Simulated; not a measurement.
**CH2I2: rigid scan of one bond length from a Python script**

How does the energy of CH2I2 change as one bond is stretched? Wanted for CH2I2: a rigid scan of one bond length. SMILES: ICI.

Program: an electronic-structure code through its Python package. Level of theory: r2SCAN0/def2-SVP. These are calculated values, not measurements.

### 1 Starting point

Bond lengths: I1–C2 2.144 Å, C2–I3 2.094 Å, C2–H4 1.088 Å, C2–H5 1.106 Å. Angles: I1–C2–I3 105.6°, I1–C2–H4 113.3°, I1–C2–H5 111.4°, I3–C2–H4 106.5°, I3–C2–H5 109.5°, H4–C2–H5 110.2°.

No structure file is read: the coordinates are typed or built in the script.

### 2 The script

Contents of scan.py:

```python
'''Potential curve of CH2I2 along one bond.'''

import dft
import matplotlib.pyplot as plt
import numpy as np


def main() -> None:
    mol = (
        dft.Crystal.molecule()
        .atom('I', [-0.5111, -1.0399, 1.6365])
        .atom('C', [-0.1773, 0.112, -0.1413])
        .atom('I', [1.8789, -0.0128, -0.5166])
        .atom('H', [-0.405, 1.1689, -0.018])
        .atom('H', [-0.7356, -0.3018, -1.0019])
    )

    symbols = [site.symbol for site in mol.cartesian_sites]
    start = np.array([site.position_ang for site in mol.cartesian_sites])
    axis = (start[4] - start[1]) / np.linalg.norm(start[4] - start[1])
    moving = [4]
    lengths, energies = [0.973, 1.018, 1.062, 1.106, 1.15, 1.195, 1.239, 1.305], []
    for length in lengths:
        xyz = start.copy()
        xyz[moving] += (length - np.linalg.norm(start[4] - start[1])) * axis
        point = dft.Crystal.molecule()
        for symbol, place in zip(symbols, xyz):
            point = point.atom(symbol, place.tolist())
        model = point.calculation().basis(gaussian='def2-SVP').functional('R2SCAN0')
        summary = model.run(threads=1, pin='off').report
        energies.append(summary['free_energy_ev'])
        print(f'r = {length:6.3f} A  E = {energies[-1]:.5f} eV  <S^2> = {abs(summary["mean_field"]["state"]["spin_squared"]):.3f}')

    # quartic fit about the minimum
    fit = np.polynomial.Polynomial.fit(lengths, np.array(energies) - min(energies), 4).convert()
    roots = [r.real for r in fit.deriv().roots() if abs(r.imag) < 1e-9 and fit.deriv(2)(r.real) > 0]
    r_e = min(roots, key=lambda r: abs(r - lengths[int(np.argmin(energies))]))
    print(f'minimum of the fit at {r_e:.4f} A, force constant {fit.deriv(2)(r_e):.2f} eV/A^2')
    plt.figure(figsize=(4.5, 3))
    plt.plot(lengths, np.array(energies) - min(energies), 'o-')
    plt.xlabel('bond length (A)')
    plt.ylabel('E - E(min) (eV)')
    plt.tight_layout()
    plt.savefig('scan.png', dpi=100)


if __name__ == '__main__':
    main()
```

### 3 The input behind the calls

The engine receives this input (first run):

```yaml
crystal:
  periodic: [false, false, false]
  atoms:
    - { symbol: I, position_ang: [-0.5111, -1.0399, 1.6365] }
    - { symbol: C, position_ang: [-0.1773, 0.112, -0.1413] }
    - { symbol: I, position_ang: [1.8789, -0.0128, -0.5166] }
    - { symbol: H, position_ang: [-0.405, 1.1689, -0.018] }
    - { symbol: H, position_ang: [-0.6683972845675137, -0.2519907869497352, -0.898309355362354] }
basis:
  gaussian:
    orbitals: def2-SVP
hamiltonian:
  xc: r2scan0
```

### 4 Launch

Command:

```sh
python scan.py
```

Standard output:

```text
r =  0.973 A  E = -17273.77092 eV  <S^2> = 0.000
r =  1.018 A  E = -17273.97597 eV  <S^2> = 0.000
r =  1.062 A  E = -17274.06976 eV  <S^2> = 0.000
r =  1.106 A  E = -17274.08128 eV  <S^2> = 0.000
r =  1.150 A  E = -17274.02896 eV  <S^2> = 0.000
r =  1.195 A  E = -17273.92472 eV  <S^2> = 0.000
r =  1.239 A  E = -17273.78519 eV  <S^2> = 0.000
r =  1.305 A  E = -17273.52622 eV  <S^2> = 0.000
minimum of the fit at 1.0906 A, force constant 36.16 eV/A^2
```

Run time: 43 s. Hardware: 1 thread of Arm Neoverse V1, shared host; peak memory 0.28 GiB.

### 5 Inputs of later runs

The engine's inputs for some of the other runs:

Run 2, against run 1:

```diff
@@ -8 +8 @@
-    - { symbol: H, position_ang: [-0.6683972845675137, -0.2519907869497352, -0.898309355362354] }
+    - { symbol: H, position_ang: [-0.6911099030726916, -0.2688248932320971, -0.9333200655281361] }
```

Run 3, against run 1:

```diff
@@ -8 +8 @@
-    - { symbol: H, position_ang: [-0.6683972845675137, -0.2519907869497352, -0.898309355362354] }
+    - { symbol: H, position_ang: [-0.713317796722199, -0.28528490826373976, -0.9675527599124564] }
```

Run 5, against run 1:

```diff
@@ -8 +8 @@
-    - { symbol: H, position_ang: [-0.6683972845675137, -0.2519907869497352, -0.898309355362354] }
+    - { symbol: H, position_ang: [-0.7577335840212135, -0.3182049383270251, -1.0360181486810967] }
```

Lines on the test bed's own set-up are left out of the output.

### 6 What each run gave

From the records of these 8 runs:

```csv
run,distance (Å),energy from run 4 (eV),SCF cycles,CPU time (s)
1,0.97,0.3104,16,5.3
2,1.02,0.1053,16,5.2
3,1.06,0.0115,16,5.2
4,1.11,0.0000,16,5.2
5,1.15,0.0523,16,5.4
6,1.20,0.1566,16,5.5
7,1.24,0.2961,16,5.1
8,1.30,0.5551,15,5
```

### 7 Results

```
                        quantity     value
bond length at the fit's minimum  1.0906 Å
                   runs compared         8
                 range of energy  0.555 eV
      lowest point, distance (Å)      1.11
```

**Reading.** The curve has its lowest point inside the range, at 1.11. The ends stand 0.31 and 0.555 eV above it. Reading the output:
- The rest of the molecule is held rigid at a force-field or estimated start geometry, and the basis set is modest; single-reference methods fail as a bond breaks.
- def2 sets replace the cores of elements past krypton by effective core potentials.
- The orbitals are restricted, so S² is zero by construction.
